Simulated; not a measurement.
# Si2Ni: relaxing cell and atoms, part 3 of 4

The task, for Si2Ni: 4 runs in a chain (relaxing cell and atoms).

DFT r2SCAN, scalar-relativistic, plane waves, PAW.

## 4. Relaxing cell and atoms

It takes the final geometry of step 2: the cell is strained.

input.yaml reads:

```yaml
crystal:
  lattice:
    - [5.4395476433, 0.0, 0.0]
    - [0.0, 5.4395476433, 0.0]
    - [0.0, 0.0, 5.3426052101]
  atoms:
    - { symbol: Ni, position: [0.0, 0.0, 0.0] }
    - { symbol: Ni, position: [0.0, 0.5, 0.5] }
    - { symbol: Ni, position: [0.5, 0.0, 0.5] }
    - { symbol: Ni, position: [0.5, 0.5, 0.0] }
    - { symbol: Si, position: [0.25, 0.25, 0.25] }
    - { symbol: Si, position: [0.75, 0.75, 0.75] }
    - { symbol: Si, position: [0.25, 0.75, 0.75] }
    - { symbol: Si, position: [0.75, 0.25, 0.25] }
    - { symbol: Si, position: [0.75, 0.25, 0.75] }
    - { symbol: Si, position: [0.25, 0.75, 0.25] }
    - { symbol: Si, position: [0.75, 0.75, 0.25] }
    - { symbol: Si, position: [0.25, 0.25, 0.75] }
scf:
  occupations: { method: methfessel_paxton, width: 0.1 }
output:
  forces: true
  stress: true
  eigenvalues: true
kpoints:
  mp_grid: { grid: [10, 10, 10] }
hamiltonian:
  xc: r2scan
relax:
  f_tol: 0.005
  adjacent_minimum: "off"
  cell: { stress_tol: 0.03, fix: [a, b, angles] }
```

Started as:

```console
> dft run input.yaml --threads 4 --pin off --max-ram 10240MiB --backend cpu --events-out ev --progress --plain --runs-dir out
```

Output:

```text
Warning: RAYON_NUM_THREADS=4 ignored (pool sized by the plan → 4); use --threads N
Engine: dft, aarch64-unknown-linux-gnu
Pseudopotentials: kind: paw
Pseudopotential: Ni, paw, valence charge 18, recommended cutoff 500 eV (meta_gga), Ni.paw
Pseudopotential: Si, paw, valence charge 4, recommended cutoff 500 eV (meta_gga), Si.paw
Functional definition: r2SCAN
  parameter k0 = 0.174
  parameter k1 = 0.065
  parameter a1 = 4.9479
  exchange = r2scan_x(k0 = k0, k1 = k1, a1 = a1)
  correlation = r2scan_c
Crystal: 12 atoms, lattice volume = 158.081 Å³
Basis set: ecut = 500 eV, 3987 PW (Γ), exchange–correlation on 160×160×160 points (64 copies of the dense FFT grid, shifted against one another)
Bands: 64, of which v1, the nominal top of the filled ones, is band 52 counted from 1 (51 counted from 0)
Symmetry: 64 space group operations
Space group: I4/mmm (ITA 139), of the structure as read, at distance tolerance 5.4e-5 Å
k-points: 126 of 1000
Non-local potential: Ni, projectors of the file, l = 0: 3, l = 1: 2, l = 2: 3, l = 3: 1
Non-local potential: Si, projectors of the file, l = 0: 2, l = 1: 2, l = 2: 2
PAW form: soft (Blöchl's): semilocal exchange-correlation on the pseudo side does not see the compensation charge
PAW frozen core: Ni, regenerated for the run's functional (the file was generated under x = pbe(κ = 0.804, μ = 0.2195149727645171), c = pbe(β = 0.06672455060314922))
PAW frozen core: Si, regenerated for the run's functional (the file was generated under x = pbe(κ = 0.804, μ = 0.2195149727645171), c = pbe(β = 0.06672455060314922))
PAW one-centre angular grid: Ni, 590 points (default); XC on 160 Gauss nodes
PAW one-centre angular grid: Si, 302 points (default); XC on 160 Gauss nodes
Initial density: superposition of atomic densities (neutral atoms: chi_scale 0, normalization atom), corrected by the library's trained network
Initial wavefunctions: pseudopotential atomic-orbital guess
Functional: x = r2scan, c = r2scan; τ floored in thin density (d = 2e-4 eV/Å³)
SCF iter   1: F=—  HF=-28497.620926 eV  |F-HF|=—  |Δ(HF+E_count)|=         —  Δρ=1.60e-2  dr2=4.15e-1  dr2_τ=2.76e-1  ethr=1.77e-3  ⟨swp⟩=8.2  Hψ=35056  notcnv=0  defer=12
preconditioner: auto → Kerker (q_TF=auto, 2.544 Å⁻¹)  [metal: Δε(μ)=0.029 eV  Ē_g=7.947 eV  σ=0.100 eV  W_gap=0.24  n_scr=32 (ndim 8)  ℏωp=25.1 eV  f_vac=0.000  D(μ)=3.09/eV (n_scr^D=18)]
SCF iter   2: F=—  HF=-28497.947826 eV  |F-HF|=—  |Δ(HF+E_count)|=   3.27e-1  S|Δr|=    0.00e0  Δρ=1.97e-2  dr2=3.34e-1  dr2_τ=2.35e-3  ethr=3.99e-4  ⟨swp⟩=2.1  Hψ=14832  notcnv=0  defer=580
SCF iter   3: F=—  HF=-28497.901671 eV  |F-HF|=—  |Δ(HF+E_count)|=   4.62e-2  S|Δr|=    0.00e0  Δρ=4.29e-3  dr2=3.68e-2  dr2_τ=1.42e-4  ethr=3.21e-4  ⟨swp⟩=2.0  Hψ=11406  notcnv=0  defer=580
SCF iter   4: F=—  HF=-28497.896300 eV  |F-HF|=—  |Δ(HF+E_count)|=   5.37e-3  S|Δr|=    0.00e0  Δρ=2.05e-3  dr2=4.19e-3  dr2_τ=3.69e-5  ethr=3.54e-5  ⟨swp⟩=2.5  Hψ=13122  notcnv=0  defer=580
SCF iter   5: F=—  HF=-28497.896520 eV  |F-HF|=—  |Δ(HF+E_count)|=   2.20e-4  S|Δr|=    0.00e0  Δρ=1.57e-3  dr2=2.65e-3  dr2_τ=4.47e-5  ethr=4.03e-6  ⟨swp⟩=2.3  Hψ=13574  notcnv=0  defer=580
SCF iter   6: F=—  HF=-28497.896293 eV  |F-HF|=—  |Δ(HF+E_count)|=   2.27e-4  S|Δr|=    0.00e0  Δρ=3.63e-4  dr2=1.25e-4  dr2_τ=8.74e-7  ethr=2.54e-6  ⟨swp⟩=2.0  Hψ=9946  notcnv=0  defer=580
SCF iter   7: F=—  HF=-28497.896320 eV  |F-HF|=—  |Δ(HF+E_count)|=   2.68e-5  S|Δr|=    0.00e0  Δρ=8.73e-5  dr2=1.30e-5  dr2_τ=9.19e-8  ethr=1.20e-7  ⟨swp⟩=2.5  Hψ=11585  notcnv=0  defer=580
SCF iter   8: F=—  HF=-28497.896321 eV  |F-HF|=—  |Δ(HF+E_count)|=   9.46e-7  S|Δr|=    0.00e0  Δρ=5.78e-5  dr2=4.15e-6  dr2_τ=2.02e-8  ethr=1.25e-8  ⟨swp⟩=2.4  Hψ=12850  notcnv=0  defer=580
SCF iter   9: F=-28497.896321 eV  HF=-28497.896321 eV  |F-HF|=6.92e-9  |Δ(HF+E_count)|=   3.59e-7  S|Δr|=    0.00e0  Δρ=5.25e-6  dr2=2.43e-8  dr2_τ=6.50e-10  ethr=9.62e-11  ⟨swp⟩=11.5  Hψ=42613  notcnv=0
the search or the solves at the SCF's close seem to have found levels that the self-consistency loop had missed (the run counts 1). By its estimate they hold under 1e-12 electrons; where the run keeps them, the occupations were computed again with them
SCF 1 converged in 9 iterations: F = -28497.896321 eV  dr2 = 2.43e-8
relax step   1: F+E_penalty+E_count = -28497.89632056 eV  Δ(F+E_penalty+E_count) = +0.000e0 eV  max|allowed force component| = 9.541e-18 eV/Å  Δτ_max = 0.0000 Å  P = -1.915 GPa  Ω = 158.081 Å³  fix = [a, b, alpha, beta, gamma]  reactions: a -2.274, b -2.274 GPa  (9 SCF iters, dr2 threshold 1.00e-7 eV, accepted)
Crystal: 12 atoms, lattice volume = 157.646 Å³
Basis set: ecut = 500 eV, 3947 PW (Γ), exchange–correlation on 160×160×160 points (64 copies of the dense FFT grid, shifted against one another)
Initial density: handed on by an earlier stage of this run
Initial wavefunctions: those handed on with the density
iter 1 solved again at ethr=1.65e-7 eV; its pass at ethr=3.10e-3 eV (dr2=1.72e-4 eV) is discarded
SCF iter   1: F=—  HF=-28497.898318 eV  |F-HF|=—  |Δ(HF+E_count)|=         —  Δρ=3.53e-4  dr2=1.31e-4  dr2_τ=5.04e-4  ethr=1.65e-7  ⟨swp⟩=3.3  Hψ=41007  notcnv=0
preconditioner: auto → Kerker (q_TF=auto, 2.546 Å⁻¹)  [metal: Δε(μ)=0.012 eV  Ē_g=7.891 eV  σ=0.100 eV  W_gap=0.10  n_scr=32 (ndim 8)  ℏωp=25.1 eV  f_vac=0.002  D(μ)=2.75/eV (n_scr^D=18)]
SCF iter   2: F=—  HF=-28497.898967 eV  |F-HF|=—  |Δ(HF+E_count)|=   6.49e-4  S|Δr|=    0.00e0  Δρ=2.98e-4  dr2=1.24e-4  dr2_τ=7.06e-7  ethr=1.26e-7  ⟨swp⟩=2.0  Hψ=14636  notcnv=0
SCF iter   3: F=—  HF=-28497.898966 eV  |F-HF|=—  |Δ(HF+E_count)|=   1.64e-6  S|Δr|=    0.00e0  Δρ=2.75e-4  dr2=7.41e-5  dr2_τ=4.68e-7  ethr=1.19e-7  ⟨swp⟩=2.0  Hψ=10991  notcnv=0
SCF iter   4: F=—  HF=-28497.898962 eV  |F-HF|=—  |Δ(HF+E_count)|=   3.98e-6  S|Δr|=    0.00e0  Δρ=4.85e-5  dr2=4.66e-6  dr2_τ=1.43e-7  ethr=7.12e-8  ⟨swp⟩=2.4  Hψ=10781  notcnv=0
SCF iter   5: F=-28497.898962 eV  HF=-28497.898962 eV  |F-HF|=1.02e-7  |Δ(HF+E_count)|=   3.33e-7  S|Δr|=    0.00e0  Δρ=2.01e-5  dr2=7.48e-7  dr2_τ=7.37e-9  ethr=1.15e-9  ⟨swp⟩=3.9  Hψ=34132  notcnv=0
SCF 2 converged in 5 iterations: F = -28497.898962 eV  dr2 = 7.48e-7
relax step   2: F+E_penalty+E_count = -28497.89896188 eV  Δ(F+E_penalty+E_count) = -2.641e-3 eV  max|allowed force component| = 3.585e-17 eV/Å  Δτ_max = 0.0000 Å  P = -1.486 GPa  Ω = 157.646 Å³  energy of the carried Pulay correction = +1.669e-4 eV  fix = [a, b, alpha, beta, gamma]  reactions: a -1.917, b -1.917 GPa  (5 SCF iters, dr2 threshold 1.20e-6 eV, accepted)
Crystal: 12 atoms, lattice volume = 157.172 Å³
iter 1 solved again at ethr=1.97e-7 eV; its pass at ethr=3.10e-3 eV (dr2=2.05e-4 eV) is discarded
SCF iter   1: F=—  HF=-28497.899290 eV  |F-HF|=—  |Δ(HF+E_count)|=         —  Δρ=3.75e-4  dr2=1.55e-4  dr2_τ=6.00e-4  ethr=1.97e-7  ⟨swp⟩=3.3  Hψ=41273  notcnv=0
preconditioner: auto → Kerker (q_TF=auto, 2.547 Å⁻¹)  [metal: Δε(μ)=0.013 eV  Ē_g=7.912 eV  σ=0.100 eV  W_gap=0.11  n_scr=32 (ndim 8)  ℏωp=25.1 eV  f_vac=0.002  D(μ)=2.72/eV (n_scr^D=18)]
SCF iter   2: F=—  HF=-28497.900064 eV  |F-HF|=—  |Δ(HF+E_count)|=   7.74e-4  S|Δr|=    0.00e0  Δρ=3.06e-4  dr2=1.35e-4  dr2_τ=8.27e-7  ethr=1.49e-7  ⟨swp⟩=2.0  Hψ=14636  notcnv=0
SCF iter   3: F=—  HF=-28497.900066 eV  |F-HF|=—  |Δ(HF+E_count)|=   1.56e-6  S|Δr|=    0.00e0  Δρ=3.23e-4  dr2=1.02e-4  dr2_τ=5.95e-7  ethr=1.30e-7  ⟨swp⟩=2.0  Hψ=11120  notcnv=0
SCF iter   4: F=—  HF=-28497.900059 eV  |F-HF|=—  |Δ(HF+E_count)|=   6.37e-6  S|Δr|=    0.00e0  Δρ=5.30e-5  dr2=5.74e-6  dr2_τ=1.80e-7  ethr=9.78e-8  ⟨swp⟩=2.3  Hψ=10445  notcnv=0
SCF iter   5: F=-28497.900060 eV  HF=-28497.900060 eV  |F-HF|=1.30e-7  |Δ(HF+E_count)|=   4.89e-7  S|Δr|=    0.00e0  Δρ=2.27e-5  dr2=9.38e-7  dr2_τ=8.31e-9  ethr=9.35e-10  ⟨swp⟩=4.2  Hψ=35175  notcnv=0
SCF 3 converged in 5 iterations: F = -28497.900060 eV  dr2 = 9.38e-7
relax step   3: F+E_penalty+E_count = -28497.90005953 eV  Δ(F+E_penalty+E_count) = -1.098e-3 eV  max|allowed force component| = 4.987e-17 eV/Å  Δτ_max = 0.0000 Å  P = -1.013 GPa  Ω = 157.172 Å³  energy of the carried Pulay correction = +3.492e-4 eV  fix = [a, b, alpha, beta, gamma]  reactions: a -1.524, b -1.524 GPa  (5 SCF iters, dr2 threshold 9.73e-7 eV, accepted)
Initial wavefunctions: pseudopotential atomic-orbital guess (no wavefunctions were taken with the density)
iter 1 solved again at ethr=3.89e-6 eV; its pass at ethr=3.10e-3 eV (dr2=4.05e-3 eV) is discarded
SCF iter   1: F=—  HF=-28497.899726 eV  |F-HF|=—  |Δ(HF+E_count)|=         —  Δρ=2.48e-5  dr2=8.73e-7  dr2_τ=1.63e-7  ethr=3.89e-6  ⟨swp⟩=3.0  Hψ=52448  notcnv=0
eigensolver tolerance schedule: the retry pair's looser diagonalisation over-reported the residual by 4635.06 of it (diagonalisation noise at an unbounded share of the residual, at the tolerance the schedule requests for it); recorded, not acted on — ethr = c·dr2/N_el stays at c = 1.0e-1
preconditioner: auto → Kerker (q_TF=auto, 2.547 Å⁻¹)  [metal: Δε(μ)=0.013 eV  Ē_g=7.911 eV  σ=0.100 eV  W_gap=0.11  n_scr=32 (ndim 8)  ℏωp=25.1 eV  f_vac=0.002  D(μ)=2.72/eV (n_scr^D=18)]
SCF iter   2: F=—  HF=-28497.899727 eV  |F-HF|=—  |Δ(HF+E_count)|=   1.43e-6  S|Δr|=    0.00e0  Δρ=4.84e-5  dr2=2.47e-6  dr2_τ=2.61e-8  ethr=8.39e-10  ⟨swp⟩=3.0  Hψ=19769  notcnv=0
SCF iter   3: F=—  HF=-28497.899727 eV  |F-HF|=—  |Δ(HF+E_count)|=   5.79e-8  S|Δr|=    0.00e0  Δρ=2.93e-5  dr2=1.05e-6  dr2_τ=8.45e-9  ethr=8.39e-10  ⟨swp⟩=2.7  Hψ=14869  notcnv=0
SCF iter   4: F=—  HF=-28497.899727 eV  |F-HF|=—  |Δ(HF+E_count)|=   1.52e-7  S|Δr|=    0.00e0  Δρ=8.26e-6  dr2=8.42e-8  dr2_τ=7.27e-9  ethr=8.39e-10  ⟨swp⟩=2.5  Hψ=13095  notcnv=0
SCF iter   5: F=—  HF=-28497.899727 eV  |F-HF|=—  |Δ(HF+E_count)|=   2.54e-8  S|Δr|=    0.00e0  Δρ=5.02e-6  dr2=4.44e-8  dr2_τ=6.07e-9  ethr=8.09e-11  ⟨swp⟩=2.0  Hψ=14617  notcnv=0
SCF iter   6: F=—  HF=-28497.899727 eV  |F-HF|=—  |Δ(HF+E_count)|=   2.81e-9  S|Δr|=    0.00e0  Δρ=1.52e-6  dr2=1.02e-9  dr2_τ=8.99e-11  ethr=4.27e-11  ⟨swp⟩=2.5  Hψ=11855  notcnv=0
SCF iter   7: F=—  HF=-28497.899727 eV  |F-HF|=—  |Δ(HF+E_count)|=  7.86e-10  S|Δr|=    0.00e0  Δρ=9.36e-7  dr2=5.20e-10  dr2_τ=1.33e-10  ethr=1.00e-12  ⟨swp⟩=2.0  Hψ=11662  notcnv=0
SCF iter   8: F=-28497.899727 eV  HF=-28497.899727 eV  |F-HF|=3.64e-12  |Δ(HF+E_count)|=  4.00e-11  S|Δr|=    0.00e0  Δρ=1.38e-7  dr2=1.98e-11  dr2_τ=9.99e-12  ethr=1.00e-12  ⟨swp⟩=5.2  Hψ=36422  notcnv=0
SCF 4 converged in 8 iterations: F = -28497.899727 eV  dr2 = 1.98e-11
relax step   4: F+E_penalty+E_count = -28497.89972702 eV  Δ(F+E_penalty+E_count) = +3.325e-4 eV  max|allowed force component| = 5.869e-17 eV/Å  Δτ_max = 0.0000 Å  P = -1.016 GPa  Ω = 157.172 Å³  fix = [a, b, alpha, beta, gamma]  reactions: a -1.526, b -1.526 GPa  stress off target by 4.56e-3 GPa on what of the cell is left free  SCF on the basis re-selected at this cell (its energy is not comparable with the rows above)  (8 SCF iters)
basis re-selected at this cell: Δ(F+E_penalty+E_count) = +3.325e-4 eV, ΔP = -0.003 GPa vs the last step (what re-selecting the basis moved, of the pressure what is left beyond the Pulay correction that the steps carried, after the strain that the cell walked since its last selection, with what the two solves' SCF thresholds leave and, on support functions, any second-order correction that the steps lacked; it is no measure of the basis error at this ecutwfc). This SCF's stress stands 4.56e-3 GPa from its target on what of the cell is left free (relax.cell.stress_tol is 3.00e-2 GPa) and its largest allowed force component is 5.87e-17 eV/Å (relax.f_tol is 5.00e-3 eV/Å): within both
SCF converged after 8 iterations
Stability not checked: this state was not tested for a lower state beside it, because cold or Methfessel-Paxton smearing, or corrected tetrahedra, fill the levels in a way that the test cannot read (fill_not_monotonic; see scf.lower_state_search)
Free energy (F): -28497.899727 eV
Harris-Foulkes:  -28497.899727 eV  (|F-HF|=3.64e-12)
Internal energy: -28497.900793 eV  (E = F + TS)
E sigma→0 (E₀):  -28497.899993 eV
Entropy (-TS):   0.001066 eV (0.089 meV/atom)
Fermi energy:    13.416239 eV
Step filling:    the computed levels leave a gap of 0.0039 eV = 0.0 smearing widths at the electron count; against every level under it full and every level over it empty, smearing changes F+E_penalty+E_count by +0.438 meV and its σ→0 estimate by +0.171 meV
--- Per-component energies (eV) ---
  E_band       = -1475.146520
  E_kinetic    = 1482.932158
  E_local      = -19620.960925  (includes V_loc(G=0)·N_el)
  E_nonlocal   = 2725.304022
  E_hartree    = 8505.568095
  E_xc         = -744.132303
  E_vxc        = -895.282441  (∫ρ·V_xc dr)
  E_paw        = -10715.380017  (= ΣΔE_a)
  E_vpaw       = -2232.461517  (= ΣTr[D̂ρ^β])
  E_aug_tail   = 0.001074  (compensation charges beyond the density's cutoff)
  E_vtau       = 54.185632  (kinetic-family band-sum trace: ∫τ·v_τ [+ j·A + Jᵃ·Aᵃ] dr)
  E_ewald      = -10129.421159
  E_core_change = -1.811738  (= ΣΔE_core)
  E_smearing   = 0.001066  (= −TS)
  E_closure    = 0.000000  (closes the sum)
  Σ components = -28497.899727   (vs F -28497.899727, Δ=0.00e0)
--- Forces (eV/Å), atoms counted from 1 ---
  atom   1  Ni    -0.00000000    -0.00000000    -0.00000000
  atom   2  Ni     0.00000000     0.00000000     0.00000000
  atom   3  Ni    -0.00000000     0.00000000     0.00000000
  atom   4  Ni    -0.00000000    -0.00000000    -0.00000000
  atom   5  Si    -0.00000000    -0.00000000     0.00000000
  atom   6  Si     0.00000000     0.00000000    -0.00000000
  atom   7  Si    -0.00000000    -0.00000000     0.00000000
  atom   8  Si     0.00000000     0.00000000    -0.00000000
  atom   9  Si    -0.00000000    -0.00000000     0.00000000
  atom  10  Si     0.00000000     0.00000000    -0.00000000
  atom  11  Si    -0.00000000    -0.00000000     0.00000000
  atom  12  Si     0.00000000     0.00000000    -0.00000000
  max |Σ_I F_I| component: 2.43e-17 eV/Å
--- Stress (GPa, compression-positive) ---
       -1.525649      -0.000000       0.000000
       -0.000000      -1.525649       0.000000
        0.000000      -0.000000       0.004565
  P = ⅓ Tr σ = -1.0156 GPa (-10.156 kbar)
--- Band table (eV; the first three rows and the last of 126) ---
  k-point 0: bands = ["-95.0234", "-95.0234", "-95.0234", "-95.0234", "-53.9424", "-53.9417", "-53.9417", "-53.9412", "-53.9391", "-53.9391", "-53.9384", "-53.9384", "-53.9383", "-53.9383", "-53.9379", "-53.9379", "-1.3116", "2.8287", "2.8287", "3.1924", "4.7753", "4.7753", "4.8043", "5.5221", "5.8049", "5.8049", "7.7831", "7.8701", "7.8701", "8.3636", "8.3636", "8.3792", "8.3792", "8.6454", "8.6454", "9.5402", "9.5402", "9.5635", "9.6030", "9.6030", "9.6294", "9.6294", "9.6329", "9.6518", "9.6518", "9.7256", "10.0277", "10.0408", "10.0408", "12.9212", "13.0904", "13.0904", "13.4677", "14.7913", "14.9359", "14.9396", "14.9396", "15.2498", "15.2498", "15.5481", "15.5481", "15.8173", "18.1971", "18.1971"]
  k-point 1: bands = ["-95.0234", "-95.0234", "-95.0234", "-95.0234", "-53.9424", "-53.9417", "-53.9417", "-53.9413", "-53.9391", "-53.9391", "-53.9384", "-53.9384", "-53.9383", "-53.9383", "-53.9379", "-53.9379", "-1.2574", "2.7558", "2.8725", "2.8725", "4.8254", "4.8254", "5.3036", "5.5624", "5.6435", "5.6435", "7.7014", "7.8720", "7.8720", "8.3215", "8.3215", "8.3378", "8.3378", "8.5092", "8.5092", "9.5404", "9.5404", "9.5745", "9.6038", "9.6265", "9.6265", "9.7020", "9.7020", "9.7786", "9.8008", "9.8008", "10.0159", "10.1176", "10.1176", "12.9226", "13.2002", "13.2002", "13.3852", "14.4314", "14.4314", "14.8122", "15.1178", "15.1178", "15.1874", "15.6148", "16.4330", "16.4330", "18.2407", "18.2751"]
  k-point 2: bands = ["-95.0234", "-95.0234", "-95.0234", "-95.0233", "-53.9423", "-53.9417", "-53.9417", "-53.9413", "-53.9390", "-53.9390", "-53.9384", "-53.9384", "-53.9384", "-53.9384", "-53.9379", "-53.9379", "-1.0949", "2.0074", "3.0032", "3.0032", "4.9746", "4.9746", "5.2559", "5.2559", "5.6823", "6.2255", "7.4778", "7.7603", "7.7603", "7.8789", "7.8789", "8.2261", "8.2261", "8.7960", "8.7960", "9.5134", "9.5410", "9.5410", "9.6064", "9.6161", "9.6161", "9.8937", "9.8937", "9.9484", "9.9676", "9.9676", "9.9819", "10.3660", "10.3660", "12.9275", "13.2386", "13.5365", "13.5365", "13.5573", "13.5573", "14.8779", "14.9937", "15.6415", "15.6415", "15.8188", "17.1624", "17.4652", "17.4652", "18.5487"]
  k-point 125: bands = ["-95.0234", "-95.0234", "-95.0234", "-95.0234", "-53.9418", "-53.9418", "-53.9418", "-53.9418", "-53.9386", "-53.9386", "-53.9386", "-53.9386", "-53.9381", "-53.9381", "-53.9381", "-53.9381", "2.1038", "2.1038", "2.1038", "2.1038", "2.7667", "2.7667", "2.7667", "2.7667", "8.2626", "8.2626", "8.2626", "8.2626", "8.3145", "8.3145", "8.3145", "8.3145", "9.4523", "9.4523", "9.4523", "9.4523", "9.8249", "9.8249", "9.8249", "9.8249", "9.8406", "9.8406", "9.8406", "9.8406", "11.6176", "11.6176", "11.6176", "11.6176", "11.7974", "11.7974", "11.7974", "11.7974", "15.2161", "15.2161", "15.2161", "15.2161", "15.2440", "15.2440", "15.2440", "15.2440", "15.5236", "15.5236", "15.5236", "15.5236"]
--- Relaxed structure (3 steps of the walk, 3 accepted, 1 SCFs on fresh bases) ---
  F+E_penalty+E_count = -28497.89972702 eV   max|allowed force component| = 5.869e-17 eV/Å   (the final SCF, on the basis selected at the relaxed cell)
  cell:  # Å, volume = 157.1718 Å³
    - [5.4395476433, 4.158428615881864e-129, -1.6681386666281444e-127]
    - [4.158428615881864e-129, 5.4395476433, 0.0]
    - [-1.6384094626828272e-127, 0.0, 5.3118908076568365]
  atoms:
    - { symbol: Ni, position: [7.206444438873407e-36, -3.7572845733726864e-36, 5.368553548714665e-37] }
    - { symbol: Ni, position: [2.7806859229988324e-36, 0.5, 0.5] }
    - { symbol: Ni, position: [0.5, 8.067788961229693e-37, 0.5] }
    - { symbol: Ni, position: [0.5, 0.5, -1.716176954097311e-36] }
    - { symbol: Si, position: [0.25, 0.25, 0.25] }
    - { symbol: Si, position: [0.7500000000000001, 0.7500000000000001, 0.75] }
    - { symbol: Si, position: [0.25, 0.7500000000000001, 0.75] }
    - { symbol: Si, position: [0.7500000000000001, 0.25, 0.25] }
    - { symbol: Si, position: [0.7500000000000001, 0.25, 0.75] }
    - { symbol: Si, position: [0.25, 0.7500000000000001, 0.25] }
    - { symbol: Si, position: [0.7500000000000001, 0.7500000000000001, 0.25] }
    - { symbol: Si, position: [0.25, 0.25, 0.75] }
```

It took 6.7 min on 4 threads of Arm Neoverse N1, shared host; peak memory 1.6 GiB.

Step by step:

```
step  E - E(step 1) (eV/cell)  largest force component (eV/Å)  pressure (GPa)  volume (Å³)
   1                   0.0000                          0.0000           -1.91       158.08
   2                  -0.0026                          0.0000           -1.49       157.65
   3                  -0.0037                          0.0000           -1.01       157.17
   4                  -0.0034                          0.0000           -1.02       157.17
```

Step 1 is the start. Step 4 repeats the geometry before it on a plane-wave basis chosen anew for that cell, so its energy need not be comparable with the rows above.

|  | before | after | change |
| --- | --- | --- | --- |
| a (Å) | 5.440 | 5.440 | 0.0 % |
| b (Å) | 5.440 | 5.440 | 0.0 % |
| c (Å) | 5.343 | 5.312 | -0.6 % |
| volume (Å³/atom) | 13.17 | 13.10 | -0.6 % |
| shortest distance (Å) | 2.341 | 2.337 | -0.2 % |
| space group (0.01 Å) | I4/mmm | I4/mmm | same |

Forces and stress were held to the start's 64 operations: a distortion of lower symmetry was not tested.

(Part 3 of 4 ends here.)
